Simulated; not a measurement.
# Cs2AlAgBr6: the cost of one run

Program: an electronic-structure code. Level of theory: DFT PBE, scalar-relativistic, plane waves, PAW. These are calculated values, not measurements.

3 further runs of the same task are left out: 2 that didn't finish, 1 set aside as unsound or not needed.

## (1) The structure to begin with

It takes space group Fm-3m (No. 225, cubic). The conventional cell has a = 10.937 Å, b = 10.937 Å, c = 10.937 Å, α = 90.00°, β = 90.00°, γ = 90.00°. Around Cs (site symmetry -43m) lie 12 Br at 3.87 Å. Al (site symmetry m-3m) is surrounded by 6 Br at 2.56 Å. Ag (site symmetry m-3m) is surrounded by 6 Br at 2.91 Å. Around Br (site symmetry 4mm) lie 1 Al at 2.56 Å and 1 Ag at 2.91 Å.

Coordinates:

```
CELL_PARAMETERS angstrom
0.00000 5.46866 5.46866
5.46866 0.00000 5.46866
5.46866 5.46866 0.00000
ATOMIC_POSITIONS crystal
Cs 0.75000 0.75000 0.75000
Cs 0.25000 0.25000 0.25000
Al 0.00000 0.00000 0.00000
Ag 0.50000 0.50000 0.50000
Br 0.76629 0.23370 0.23370
Br 0.23370 0.23370 0.76629
Br 0.23371 0.76629 0.76629
Br 0.23370 0.76629 0.23370
Br 0.76629 0.23371 0.76629
Br 0.76629 0.76629 0.23371
```

It goes back to an entry of the Materials Project, which need not be the stable form.

This cell was relaxed beforehand with the same method: volume 32.71 Å³/atom, gap on the mesh 1.19 eV.

## (2) The reference cell

Reference values: F = -36181.0889 eV; pressure -0.02 GPa; largest force 0.004 eV/Å; gap on the mesh 1.19 eV. It was computed beforehand with the settings of the runs below.

## (3) Setting up a frozen normal mode

Mode 4 of the phonon run on this cell, counted from the lowest, is frozen in: each atom moves by x times its row below, so x is the largest displacement.

```
atom      ux     uy      uz
 Cs1   0.000  0.000   0.000
 Cs2   0.000  0.000   0.000
 Al3   0.000  0.000   0.000
 Ag4   0.000  0.000   0.000
 Br5   0.000  0.000  -1.000
 Br6   1.000  0.000   0.000
 Br7   0.000  0.000   1.000
 Br8   0.000  0.000   0.000
 Br9   0.000  0.000   0.000
Br10  -1.000  0.000   0.000
```

## (4) x = -0.400 Å

File input.yaml:

```yaml
crystal:
  lattice:
    - [0.0, 5.468658, 5.468658]
    - [5.468658, 0.0, 5.468658]
    - [5.468658, 5.468658, 0.0]
  atoms:
    - { symbol: Cs, position: [0.75, 0.75, 0.75] }
    - { symbol: Cs, position: [0.25, 0.25, 0.25] }
    - { symbol: Al, position: [0.0, 0.0, 0.0] }
    - { symbol: Ag, position: [0.5, 0.5, 0.5] }
    - { symbol: Br, position: [0.8028670438, 0.2702770438, 0.1971329562] }
    - { symbol: Br, position: [0.2702770438, 0.1971329562, 0.7297229562] }
    - { symbol: Br, position: [0.1971329562, 0.7297229562, 0.8028670438] }
    - { symbol: Br, position: [0.233705, 0.766295, 0.233705] }
    - { symbol: Br, position: [0.766295, 0.233705, 0.766295] }
    - { symbol: Br, position: [0.7297229562, 0.8028670438, 0.2702770438] }
basis:
  ecutwfc: 420
kpoints:
  mp_grid: { grid: [4, 4, 4] }
hamiltonian:
  xc: pbe
scf:
  occupations: { method: gaussian, width: 0.05 }
output:
  forces: true
  stress: true
  eigenvalues: true
```

Started as:

```console
> dft run input.yaml --threads 2 --pin off --max-ram 5120MiB --backend cpu --events-out ev --progress --plain --runs-dir out
```

**Question.** How long does this run take on 2 threads of Arm Neoverse V2, shared host, and how much memory does it need?

About 7.5 s, with a peak of 0.7 GiB.
